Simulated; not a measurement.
# SiTe2 (1T sheet): nanoribbons, part 2 of 4

The question, for SiTe2 (1T sheet): how edge energy and gap follow a ribbon's edge and width; the parent structure is relaxed first.

DFT PBE, scalar-relativistic, plane waves, PAW.

### Step 3. Rough relaxation on the coarse mesh

Input file input.yaml:

```yaml
crystal:
  lattice:
    - [3.265137, 0.0, 0.0]
    - [-1.632569, 2.827692, 0.0]
    - [0.0, 0.0, 18.0]
  atoms:
    - { symbol: Si, position: [0.33333333, 0.66666667, 0.5] }
    - { symbol: Te, position: [0.66666667, 0.33333333, 0.57471675] }
    - { symbol: Te, position: [0.0, 0.0, 0.42528325] }
  periodic: [true, true, false]
basis:
  ecutwfc: 420
kpoints:
  mp_grid: { grid: [6, 6, 1] }
hamiltonian:
  xc: pbe
scf:
  occupations: { method: gaussian, width: 0.1 }
output:
  forces: true
  stress: true
  eigenvalues: true
relax:
  adjacent_minimum: "off"
  f_tol: 0.05
  max_steps: 80
  cell: { stress_2d_tol: 0.02 }
```

The run is started by

```console
$ dft run input.yaml --threads 4 --pin off --max-ram 11264MiB --backend cpu --events-out ev --progress --plain --runs-dir out
```

What it wrote:

```text
Warning: crystal.periodic: the lattice vector that does not repeat stood 0.000° off the slab's normal, 18.000 Å along it as the deck builds it. The run solves the slab on a vector along the normal, 29.180 Å long, with every atom where it was (on the deck's vector they left 15.31 Å outside them, and the widest stretch free of ions among them is 1.34 Å). A fractional position that the run reports is one of the run's cell, which starts as this one, and not of the deck's: it goes into a deck with that cell's vectors. The slab on that cell runs as it stands in a deck that lists each atom with its symbol and moment, types crystal.periodic and leaves out crystal.checkpoint, crystal.saddle_side, crystal.structure_sha256, crystal.space_group, crystal.setting, crystal.reduce_to_primitive, crystal.supercell, crystal.defects and each atom's wyckoff. Where those keys changed the vectors of the plane, lay the indices of each lattice_plane and lattice_line anew on these rows. Along the normal they count this vector already. An outside_sphere can name other atoms there (type this run's as sites). In the order of the run's atom list the slab is: crystal.lattice: [[3.265137, 0.0, 0.0], [-1.632569, 2.827692, 0.0], [0.0, -0.0, 29.179606]]; position: [0.33333332999999987, 0.66666667, 0.30843459640956084]; position: [0.66666667, 0.33333333, 0.354525057672129]; position: [0.0, 0.0, 0.26234413514699273];
Warning: RAYON_NUM_THREADS=4 ignored (pool sized by the plan → 4); use --threads N
crystal.periodic: the lattice vector that does not repeat stood 0.000° off the slab's normal, 18.000 Å along it as the deck builds it. The run solves the slab on a vector along the normal, 29.180 Å long, with every atom where it was (on the deck's vector they left 15.31 Å outside them, and the widest stretch free of ions among them is 1.34 Å). A fractional position that the run reports is one of the run's cell, which starts as this one, and not of the deck's: it goes into a deck with that cell's vectors. The slab on that cell runs as it stands in a deck that lists each atom with its symbol and moment, types crystal.periodic and leaves out crystal.checkpoint, crystal.saddle_side, crystal.structure_sha256, crystal.space_group, crystal.setting, crystal.reduce_to_primitive, crystal.supercell, crystal.defects and each atom's wyckoff. Where those keys changed the vectors of the plane, lay the indices of each lattice_plane and lattice_line anew on these rows. Along the normal they count this vector already. An outside_sphere can name other atoms there (type this run's as sites). In the order of the run's atom list the slab is: crystal.lattice: [[3.265137, 0.0, 0.0], [-1.632569, 2.827692, 0.0], [0.0, -0.0, 29.179606]]; position: [0.33333332999999987, 0.66666667, 0.30843459640956084]; position: [0.66666667, 0.33333333, 0.354525057672129]; position: [0.0, 0.0, 0.26234413514699273];
Engine: dft, x86_64-unknown-linux-gnu
Pseudopotentials: kind: paw
Pseudopotential: Si, paw, valence charge 4, recommended cutoff 420 eV (normal), Si.paw
Pseudopotential: Te, paw, valence charge 16, recommended cutoff 420 eV (normal), Te.paw
Functional definition: PBE
  parameter kappa = 0.804
  parameter beta = 0.06672455060314922
  exchange = pbe_x(kappa = kappa, mu = beta*pi^2/3)
  correlation = pbe_c(beta = beta)
Crystal: 3 atoms, lattice volume = 269.410 Å³
Basis set: ecut = 420 eV, 5353 PW (Γ), exchange–correlation on 48×48×400 points (8 copies of the dense FFT grid, shifted against one another)
Bands: 22, of which v1, the nominal top of the filled ones, is band 18 counted from 1 (17 counted from 0)
Symmetry: 12 space group operations
Space group: P-3m1 (ITA 164), of the structure as read, at distance tolerance 6.5e-5 Å
k-points: 7 of 36
Non-local potential: Si, projectors of the file, l = 0: 2, l = 1: 2, l = 2: 2
Non-local potential: Te, projectors of the file, l = 0: 2, l = 1: 2, l = 2: 2, l = 3: 2
PAW form: soft (Blöchl's): semilocal exchange-correlation on the pseudo side does not see the compensation charge
PAW one-centre angular grid: Si, 110 points (default); XC on 64 Gauss nodes
PAW one-centre angular grid: Te, 590 points (default); XC on 64 Gauss nodes
Initial density: superposition of atomic densities (neutral atoms: chi_scale 0, normalization atom), corrected by the library's trained network
Initial wavefunctions: pseudopotential atomic-orbital guess
Functional: x = pbe(κ = 0.804, μ = 0.2195149727645171), c = pbe(β = 0.06672455060314922)
SCF iter   1: F=—  HF=-14590.523153 eV  |F-HF|=—  |Δ(HF+E_count)|=         —  Δρ=1.82e-3  dr2=1.27e-2  ethr=1.77e-3  ⟨swp⟩=16.4  Hψ=1462  notcnv=0
preconditioner: auto → LDOS  [insulator: Δε(μ)=0.564 eV  Ē_g=10.471 eV  σ=0.100 eV  W_gap=0.50  n_scr=18 (ndim 8)  ℏωp=9.0 eV  f_vac=0.759  D(μ)=1.88/eV (n_scr^D=10)  ε∞_Penn≈1.7  β→1.0]
SCF iter   2: F=—  HF=-14590.526341 eV  |F-HF|=—  |Δ(HF+E_count)|=   3.19e-3  Δρ=8.62e-4  dr2=4.76e-3  ethr=3.53e-5  ⟨swp⟩=4.0  Hψ=496  notcnv=0  defer=1
SCF iter   3: F=—  HF=-14590.525513 eV  |F-HF|=—  |Δ(HF+E_count)|=   8.28e-4  Δρ=4.23e-4  dr2=5.30e-4  ethr=1.32e-5  ⟨swp⟩=3.3  Hψ=345  notcnv=0  defer=1
SCF iter   4: F=—  HF=-14590.525373 eV  |F-HF|=—  |Δ(HF+E_count)|=   1.40e-4  Δρ=1.02e-4  dr2=4.86e-5  ethr=1.47e-6  ⟨swp⟩=4.1  Hψ=430  notcnv=0  defer=1
SCF iter   5: F=—  HF=-14590.525311 eV  |F-HF|=—  |Δ(HF+E_count)|=   6.22e-5  Δρ=4.39e-5  dr2=8.34e-6  ethr=1.35e-7  ⟨swp⟩=3.9  Hψ=363  notcnv=0  defer=1
SCF iter   6: F=—  HF=-14590.525311 eV  |F-HF|=—  |Δ(HF+E_count)|=   7.56e-7  Δρ=1.26e-5  dr2=7.27e-7  ethr=2.32e-8  ⟨swp⟩=3.9  Hψ=355  notcnv=0  defer=1
iter 7 did not close the SCF: its close was put off until two iterations running show no level that it waits for move by more than its bar (scf_convergence_deferred on its scf_iter line)
SCF iter   7: F=-14590.525312 eV  HF=-14590.525312 eV  |F-HF|=6.48e-8  |Δ(HF+E_count)|=   4.34e-7  Δρ=3.27e-6  dr2=3.32e-8  ethr=2.78e-10  ⟨swp⟩=12.1  Hψ=1212  notcnv=0
iter 8 did not close the SCF: its close was put off until two iterations running show no level that it waits for move by more than its bar (scf_convergence_deferred on its scf_iter line)
SCF iter   8: F=-14590.525312 eV  HF=-14590.525312 eV  |F-HF|=5.90e-9  |Δ(HF+E_count)|=   7.30e-8  Δρ=4.89e-7  dr2=6.01e-10  ethr=9.23e-11  ⟨swp⟩=5.4  Hψ=698  notcnv=0
SCF iter   9: F=-14590.525312 eV  HF=-14590.525312 eV  |F-HF|=1.20e-9  |Δ(HF+E_count)|=   5.04e-9  Δρ=9.39e-8  dr2=2.25e-11  ethr=1.67e-12  ⟨swp⟩=3.6  Hψ=562  notcnv=0
SCF 1 converged in 9 iterations: F = -14590.525312 eV  dr2 = 2.25e-11
relax step   1: F+E_penalty+E_count = -14590.52531182 eV  Δ(F+E_penalty+E_count) = +0.000e0 eV  max|allowed force component| = 8.486e0 eV/Å  Δτ_max = 0.0000 Å  P = +45.054 N/m  Ω = 269.410 Å³  fix = [c, alpha, beta]  reactions: c +0.000 N/m  (9 SCF iters, dr2 threshold 1.00e-7 eV, accepted)
Crystal: 3 atoms, lattice volume = 278.507 Å³
Basis set: ecut = 420 eV, 5533 PW (Γ), exchange–correlation on 48×48×400 points (8 copies of the dense FFT grid, shifted against one another)
Initial density: handed on by an earlier stage of this run
Initial wavefunctions: those handed on with the density
iter 1 solved again at ethr=3.98e-4 eV; its pass at ethr=3.10e-3 eV (dr2=1.43e-1 eV) is discarded
SCF iter   1: F=—  HF=-14593.468740 eV  |F-HF|=—  |Δ(HF+E_count)|=         —  Δρ=6.02e-3  dr2=1.43e-1  ethr=3.98e-4  ⟨swp⟩=2.3  Hψ=1346  notcnv=0
preconditioner: auto → LDOS  [insulator: Δε(μ)=0.306 eV  Ē_g=9.672 eV  σ=0.100 eV  W_gap=0.54  n_scr=18 (ndim 8)  ℏωp=8.9 eV  f_vac=0.744  D(μ)=2.18/eV (n_scr^D=10)  ε∞_Penn≈1.8  β→1.0]
SCF iter   2: F=—  HF=-14593.442604 eV  |F-HF|=—  |Δ(HF+E_count)|=   2.61e-2  Δρ=2.07e-3  dr2=2.49e-2  ethr=3.97e-4  ⟨swp⟩=3.9  Hψ=286  notcnv=0  defer=1
SCF iter   3: F=—  HF=-14593.437941 eV  |F-HF|=—  |Δ(HF+E_count)|=   4.66e-3  Δρ=1.01e-3  dr2=4.52e-3  ethr=6.92e-5  ⟨swp⟩=3.3  Hψ=365  notcnv=0  defer=1
SCF iter   4: F=—  HF=-14593.436562 eV  |F-HF|=—  |Δ(HF+E_count)|=   1.38e-3  Δρ=3.31e-4  dr2=7.39e-4  ethr=1.26e-5  ⟨swp⟩=2.9  Hψ=317  notcnv=0  defer=1
SCF iter   5: F=—  HF=-14593.436395 eV  |F-HF|=—  |Δ(HF+E_count)|=   1.67e-4  Δρ=1.30e-4  dr2=5.56e-5  ethr=2.05e-6  ⟨swp⟩=3.3  Hψ=345  notcnv=0  defer=1
SCF iter   6: F=—  HF=-14593.436310 eV  |F-HF|=—  |Δ(HF+E_count)|=   8.51e-5  Δρ=2.94e-5  dr2=3.98e-6  ethr=1.54e-7  ⟨swp⟩=3.7  Hψ=377  notcnv=0  defer=1
iter 7 did not close the SCF: its close was put off until two iterations running show no level that it waits for move by more than its bar (scf_convergence_deferred on its scf_iter line)
SCF iter   7: F=-14593.436311 eV  HF=-14593.436311 eV  |F-HF|=5.45e-7  |Δ(HF+E_count)|=   7.58e-7  Δρ=1.01e-5  dr2=2.60e-7  ethr=8.33e-10  ⟨swp⟩=12.4  Hψ=1159  notcnv=0
iter 8 did not close the SCF: its close was put off until two iterations running show no level that it waits for move by more than its bar (scf_convergence_deferred on its scf_iter line)
SCF iter   8: F=-14593.436311 eV  HF=-14593.436311 eV  |F-HF|=3.28e-8  |Δ(HF+E_count)|=   5.47e-7  Δρ=1.97e-6  dr2=1.06e-8  ethr=7.22e-10  ⟨swp⟩=5.6  Hψ=706  notcnv=0
SCF iter   9: F=-14593.436311 eV  HF=-14593.436311 eV  |F-HF|=1.95e-9  |Δ(HF+E_count)|=   3.24e-8  Δρ=2.17e-7  dr2=1.42e-10  ethr=2.94e-11  ⟨swp⟩=3.4  Hψ=528  notcnv=0
SCF 2 converged in 9 iterations: F = -14593.436311 eV  dr2 = 1.42e-10
relax step   2: F+E_penalty+E_count = -14593.43631131 eV  Δ(F+E_penalty+E_count) = -2.911e0 eV  max|allowed force component| = 3.424e0 eV/Å  Δτ_max = 0.1965 Å  P = +27.069 N/m  Ω = 278.507 Å³  energy of the carried Pulay correction = -6.224e-4 eV  fix = [c, alpha, beta]  reactions: c +0.000 N/m  (9 SCF iters, dr2 threshold 3.00e-7 eV, accepted)
Crystal: 3 atoms, lattice volume = 305.832 Å³
Basis set: ecut = 420 eV, 5971 PW (Γ), exchange–correlation on 48×48×400 points (8 copies of the dense FFT grid, shifted against one another)
iter 1 solved again at ethr=4.41e-4 eV; its pass at ethr=3.10e-3 eV (dr2=1.59e-1 eV) is discarded
SCF iter   1: F=—  HF=-14594.886369 eV  |F-HF|=—  |Δ(HF+E_count)|=         —  Δρ=3.65e-3  dr2=1.60e-1  ethr=4.41e-4  ⟨swp⟩=1.9  Hψ=1345  notcnv=0
preconditioner: auto → LDOS  [metal: Δε(μ)=0.053 eV  Ē_g=9.117 eV  σ=0.100 eV  W_gap=0.29  n_scr=16 (ndim 8)  ℏωp=8.5 eV  f_vac=0.743  D(μ)=2.27/eV (n_scr^D=10)  β→1.0]
SCF iter   2: F=—  HF=-14594.860783 eV  |F-HF|=—  |Δ(HF+E_count)|=   2.56e-2  Δρ=1.83e-3  dr2=1.55e-2  ethr=4.41e-4  ⟨swp⟩=3.3  Hψ=244  notcnv=0
SCF iter   3: F=—  HF=-14594.859026 eV  |F-HF|=—  |Δ(HF+E_count)|=   1.76e-3  Δρ=1.42e-3  dr2=1.81e-2  ethr=4.30e-5  ⟨swp⟩=3.6  Hψ=364  notcnv=0
SCF iter   4: F=—  HF=-14594.855390 eV  |F-HF|=—  |Δ(HF+E_count)|=   3.64e-3  Δρ=3.90e-4  dr2=4.51e-4  ethr=4.30e-5  ⟨swp⟩=3.3  Hψ=354  notcnv=0
SCF iter   5: F=—  HF=-14594.855199 eV  |F-HF|=—  |Δ(HF+E_count)|=   1.90e-4  Δρ=4.84e-5  dr2=8.20e-6  ethr=1.25e-6  ⟨swp⟩=3.6  Hψ=378  notcnv=0
SCF iter   6: F=—  HF=-14594.855149 eV  |F-HF|=—  |Δ(HF+E_count)|=   5.07e-5  Δρ=8.31e-6  dr2=2.28e-7  ethr=8.33e-10  ⟨swp⟩=13.0  Hψ=1192  notcnv=0
iter 7 did not close the SCF: its close was put off until two iterations running show no level that it waits for move by more than its bar (scf_convergence_deferred on its scf_iter line)
SCF iter   7: F=-14594.855149 eV  HF=-14594.855149 eV  |F-HF|=3.04e-8  |Δ(HF+E_count)|=   2.37e-7  Δρ=2.91e-6  dr2=2.52e-8  ethr=6.33e-10  ⟨swp⟩=5.0  Hψ=733  notcnv=0
SCF iter   8: F=-14594.855149 eV  HF=-14594.855149 eV  |F-HF|=6.02e-9  |Δ(HF+E_count)|=   3.53e-8  Δρ=5.53e-7  dr2=7.40e-10  ethr=7.01e-11  ⟨swp⟩=4.1  Hψ=621  notcnv=0
the search or the solves at the SCF's close seem to have found levels that the self-consistency loop had missed (the run counts 2). By its estimate they hold under 1e-12 electrons; where the run keeps them, the occupations were computed again with them
SCF 3 converged in 8 iterations: F = -14594.855149 eV  dr2 = 7.40e-10
relax step   3: F+E_penalty+E_count = -14594.85514881 eV  Δ(F+E_penalty+E_count) = -1.419e0 eV  max|allowed force component| = 1.449e0 eV/Å  Δτ_max = 0.0584 Å  P = +13.188 N/m  Ω = 305.832 Å³  energy of the carried Pulay correction = -2.374e-3 eV  fix = [c, alpha, beta]  reactions: c +0.000 N/m  (8 SCF iters, dr2 threshold 3.00e-7 eV, accepted)
[... from here on, the SCF cycles and remarks between the steps are left out ...]
relax step   4: F+E_penalty+E_count = -14595.42534311 eV  Δ(F+E_penalty+E_count) = -5.702e-1 eV  max|allowed force component| = 5.434e-1 eV/Å  Δτ_max = 0.0208 Å  P = +4.797 N/m  Ω = 334.449 Å³  energy of the carried Pulay correction = -4.040e-3 eV  fix = [c, alpha, beta]  reactions: c +0.000 N/m  (6 SCF iters, dr2 threshold 3.00e-7 eV, accepted)
relax step   5: F+E_penalty+E_count = -14595.54403072 eV  Δ(F+E_penalty+E_count) = -1.187e-1 eV  max|allowed force component| = 1.080e-1 eV/Å  Δτ_max = 0.0114 Å  P = +1.093 N/m  Ω = 352.772 Å³  energy of the carried Pulay correction = -5.027e-3 eV  fix = [c, alpha, beta]  reactions: c +0.000 N/m  (6 SCF iters, dr2 threshold 3.00e-7 eV, accepted)
relax step   6: F+E_penalty+E_count = -14595.55128772 eV  Δ(F+E_penalty+E_count) = -7.257e-3 eV  max|allowed force component| = 7.081e-3 eV/Å  Δτ_max = 0.0015 Å  P = -0.078 N/m  Ω = 360.057 Å³  energy of the carried Pulay correction = -5.404e-3 eV  fix = [c, alpha, beta]  reactions: c -0.000 N/m  (5 SCF iters, dr2 threshold 3.00e-7 eV, accepted)
relax step   7: F+E_penalty+E_count = -14595.55139339 eV  Δ(F+E_penalty+E_count) = -1.057e-4 eV  max|allowed force component| = 8.992e-4 eV/Å  Δτ_max = 0.0022 Å  P = -0.006 N/m  Ω = 359.404 Å³  energy of the carried Pulay correction = -5.371e-3 eV  fix = [c, alpha, beta]  reactions: c -0.000 N/m  (5 SCF iters, dr2 threshold 9.44e-9 eV, accepted)
relax step   8: F+E_penalty+E_count = -14595.57455461 eV  Δ(F+E_penalty+E_count) = -2.316e-2 eV  max|allowed force component| = 1.815e-3 eV/Å  Δτ_max = 0.0000 Å  P = +0.473 N/m  Ω = 359.404 Å³  fix = [c, alpha, beta]  reactions: c +0.000 N/m  stress off target by 4.73e-1 N/m on what of the cell is left free  SCF on the basis re-selected at this cell (its energy is not comparable with the rows above)  (8 SCF iters)
relax step   9: F+E_penalty+E_count = -14595.57650907 eV  Δ(F+E_penalty+E_count) = -1.954e-3 eV  max|allowed force component| = 1.431e-3 eV/Å  Δτ_max = 0.0064 Å  P = +0.109 N/m  Ω = 362.754 Å³  energy of the carried Pulay correction = -1.297e-4 eV  fix = [c, alpha, beta]  reactions: c +0.000 N/m  (5 SCF iters, dr2 threshold 3.00e-7 eV, accepted)
relax step  10: F+E_penalty+E_count = -14595.57658239 eV  Δ(F+E_penalty+E_count) = -7.333e-5 eV  max|allowed force component| = 4.491e-4 eV/Å  Δτ_max = 0.0015 Å  P = +0.001 N/m  Ω = 363.730 Å³  energy of the carried Pulay correction = -1.681e-4 eV  fix = [c, alpha, beta]  reactions: c +0.000 N/m  (5 SCF iters, dr2 threshold 1.85e-8 eV, accepted)
iter 1 solved again at ethr=1.19e-6 eV; its pass at ethr=3.10e-3 eV (dr2=4.29e-4 eV) is discarded
SCF iter   1: F=—  HF=-14595.574429 eV  |F-HF|=—  |Δ(HF+E_count)|=         —  Δρ=7.29e-5  dr2=4.26e-7  ethr=1.19e-6  ⟨swp⟩=5.0  Hψ=1716  notcnv=0
eigensolver tolerance schedule: the retry pair's looser diagonalisation over-reported the residual by 1004.26 of it (diagonalisation noise at 0.63 of the residual, at the tolerance the schedule requests for it); recorded, not acted on — ethr = c·dr2/N_el stays at c = 1.0e-1
preconditioner: auto → LDOS  [metal: Δε(μ)=0.100 eV  Ē_g=8.365 eV  σ=0.100 eV  W_gap=0.47  n_scr=16 (ndim 8)  ℏωp=7.8 eV  f_vac=0.740  D(μ)=3.13/eV (n_scr^D=10)  β→1.0]
SCF iter   2: F=—  HF=-14595.576739 eV  |F-HF|=—  |Δ(HF+E_count)|=   2.31e-3  Δρ=2.25e-6  dr2=1.81e-8  ethr=1.18e-9  ⟨swp⟩=4.6  Hψ=420  notcnv=0
SCF iter   3: F=—  HF=-14595.576738 eV  |F-HF|=—  |Δ(HF+E_count)|=   1.01e-6  Δρ=1.10e-6  dr2=6.00e-9  ethr=5.02e-11  ⟨swp⟩=3.0  Hψ=337  notcnv=0
SCF iter   4: F=—  HF=-14595.576739 eV  |F-HF|=—  |Δ(HF+E_count)|=   9.06e-7  Δρ=2.23e-7  dr2=2.34e-10  ethr=1.67e-11  ⟨swp⟩=3.0  Hψ=315  notcnv=0
SCF iter   5: F=—  HF=-14595.576739 eV  |F-HF|=—  |Δ(HF+E_count)|=   8.74e-8  Δρ=1.47e-7  dr2=1.73e-10  ethr=1.00e-12  ⟨swp⟩=3.1  Hψ=326  notcnv=0
SCF iter   6: F=—  HF=-14595.576739 eV  |F-HF|=—  |Δ(HF+E_count)|=   9.27e-9  Δρ=3.15e-8  dr2=9.77e-12  ethr=1.00e-12  ⟨swp⟩=2.9  Hψ=302  notcnv=0
SCF iter   7: F=-14595.576739 eV  HF=-14595.576739 eV  |F-HF|=1.64e-11  |Δ(HF+E_count)|=   2.10e-9  Δρ=6.46e-9  dr2=4.43e-13  ethr=1.00e-12  ⟨swp⟩=13.4  Hψ=1074  notcnv=0
SCF 11 converged in 7 iterations: F = -14595.576739 eV  dr2 = 4.43e-13
relax step  11: F+E_penalty+E_count = -14595.57673887 eV  Δ(F+E_penalty+E_count) = -1.565e-4 eV  max|allowed force component| = 4.304e-4 eV/Å  Δτ_max = 0.0000 Å  P = +0.001 N/m  Ω = 363.730 Å³  fix = [c, alpha, beta]  reactions: c +0.000 N/m  stress off target by 5.14e-4 N/m on what of the cell is left free  SCF on the basis re-selected at this cell (its energy is not comparable with the rows above)  (7 SCF iters)
basis re-selected at this cell: Δ(F+E_penalty+E_count) = -1.565e-4 eV, ΔP = -0.001 N/m vs the last step (what re-selecting the basis moved, of the pressure what is left beyond the Pulay correction that the steps carried, after the strain that the cell walked since its last selection, with what the two solves' SCF thresholds leave and, on support functions, any second-order correction that the steps lacked; it is no measure of the basis error at this ecutwfc). This SCF's stress stands 5.14e-4 N/m from its target on what of the cell is left free (relax.cell.stress_2d_tol is 2.00e-2 N/m) and its largest allowed force component is 4.30e-4 eV/Å (relax.f_tol is 5.00e-2 eV/Å): within both
SCF converged after 7 iterations
Free energy (F): -14595.576739 eV
Harris-Foulkes:  -14595.576739 eV  (|F-HF|=1.64e-11)
Internal energy: -14595.561071 eV  (E = F + TS)
E sigma→0 (E₀):  -14595.568905 eV
Entropy (-TS):   -0.015668 eV (-5.223 meV/atom)
Fermi energy:    -4.745744 eV
--- Per-component energies (eV) ---
  E_band       = -990.352698
  E_kinetic    = 401.205537
  E_local      = -53694.424112  (includes V_loc(G=0)·N_el)
  E_nonlocal   = -595.813524
  E_hartree    = 26957.822921
  E_xc         = -303.428312
  E_vxc        = -254.582320  (∫ρ·V_xc dr)
  E_paw        = -9837.178478  (= ΣΔE_a)
  E_vpaw       = -762.383801  (= ΣTr[D̂ρ^β])
  E_aug_tail   = -0.000378  (compensation charges beyond the density's cutoff)
  E_ewald      = 22476.255277
  E_smearing   = -0.015668  (= −TS)
  E_closure    = -0.000000  (closes the sum)
  Σ components = -14595.576739   (vs F -14595.576739, Δ=0.00e0)
--- Forces (eV/Å), atoms counted from 1 ---
  atom   1  Si     0.00000000    -0.00000000     0.00000000
  atom   2  Te    -0.00000000    -0.00000000     0.00043038
  atom   3  Te     0.00000000     0.00000000    -0.00043038
  max |Σ_I F_I| component: 2.02e-18 eV/Å
--- 2D stress c σ (N/m, compression-positive) ---
        0.000514      -0.000000      -0.000000
        0.000000       0.000514       0.000000
       -0.000000       0.000000       0.000000
  P = ½ c Tr σ = 0.0005 N/m
--- Band table (eV; the first three rows and the last of 7) ---
  k-point 0: bands = ["-41.5026", "-41.5026", "-41.5023", "-41.5023", "-41.4497", "-41.4497", "-41.4476", "-41.4476", "-41.4346", "-41.4333", "-18.1713", "-16.4022", "-10.9353", "-6.7373", "-5.4093", "-5.4093", "-4.8299", "-4.8299", "-3.5330", "-1.7911", "-1.5902", "-1.5902"]
  k-point 1: bands = ["-41.5026", "-41.5023", "-41.5005", "-41.5003", "-41.4505", "-41.4501", "-41.4485", "-41.4476", "-41.4334", "-41.4323", "-17.8387", "-16.1586", "-10.8876", "-7.6905", "-6.6436", "-6.3368", "-6.2217", "-4.6658", "-3.1778", "-1.6711", "-1.1317", "-0.5229"]
  k-point 2: bands = ["-41.5028", "-41.5022", "-41.4963", "-41.4961", "-41.4521", "-41.4508", "-41.4501", "-41.4478", "-41.4309", "-41.4301", "-16.9057", "-15.6206", "-11.6657", "-9.4262", "-7.9364", "-7.2381", "-6.1124", "-5.1201", "-4.7296", "-1.3828", "-1.2226", "-0.4914"]
  k-point 6: bands = ["-41.4984", "-41.4978", "-41.4974", "-41.4974", "-41.4531", "-41.4509", "-41.4509", "-41.4490", "-41.4290", "-41.4290", "-15.4102", "-15.4102", "-12.9243", "-9.2771", "-9.2771", "-9.1170", "-6.2491", "-6.2491", "-4.2172", "-0.8025", "-0.8025", "-0.2579"]
--- Relaxed structure (9 steps of the walk, 9 accepted, 2 SCFs on fresh bases) ---
  F+E_penalty+E_count = -14595.57673887 eV   max|allowed force component| = 4.304e-4 eV/Å   (the final SCF, on the basis selected at the relaxed cell)
  cell:  # Å, volume = 363.7305 Å³
    - [3.793890646349213, 3.3542292810893225e-7, 3.455345921495783e-127]
    - [-1.8969456136593832, 3.2856055112071174, -6.923920359496769e-127]
    - [3.0879451836707906e-126, -5.362127667288686e-126, 29.179606]
  atoms:
    - { symbol: Si, position: [0.33333333333333337, 0.6666666666666666, 0.30843459640956084] }
    - { symbol: Te, position: [0.6666666666666667, 0.33333333333333337, 0.3641154390022654] }
    - { symbol: Te, position: [-1.2619090206410184e-33, -3.1240543944939963e-34, 0.25275375381685644] }
```

Run time: 17 s. Hardware: 4 threads of AMD EPYC 7R43 (Zen 3), shared host; peak memory 0.69 GiB.

The steps of the relaxation:

```csv
step,E - E(step 1) (eV/cell),largest force component (eV/Å),pressure (GPa),volume (Å³)
1,0.0000,8.4857,n/a,269.41
2,-2.9110,3.4244,n/a,278.51
3,-4.3298,1.4491,n/a,305.83
4,-4.9000,0.5434,n/a,334.45
5,-5.0187,0.1080,n/a,352.77
6,-5.0260,0.0071,n/a,360.06
7,-5.0261,0.0009,n/a,359.40
8,-5.0492,0.0018,n/a,359.40
9,-5.0512,0.0014,n/a,362.75
10,-5.0513,0.0004,n/a,363.73
11,-5.0514,0.0004,n/a,363.73
```

Step 1 is the start. Steps 8, 11 each repeat the geometry before them on a plane-wave basis chosen anew, so the energy can jump there without any move.

|  | before | after | change |
| --- | --- | --- | --- |
| a (Å) | 3.265 | 3.794 | +16.2 % |
| b (Å) | 3.265 | 3.794 | +16.2 % |
| shortest distance (Å) | 2.316 | 2.727 | +17.8 % |
| space group (0.01 Å) | P-3m1 | P-3m1 | same |

The run keeps the 12 symmetry operations of the start, so it could not have lowered the symmetry.

[end of part 2 of 4]
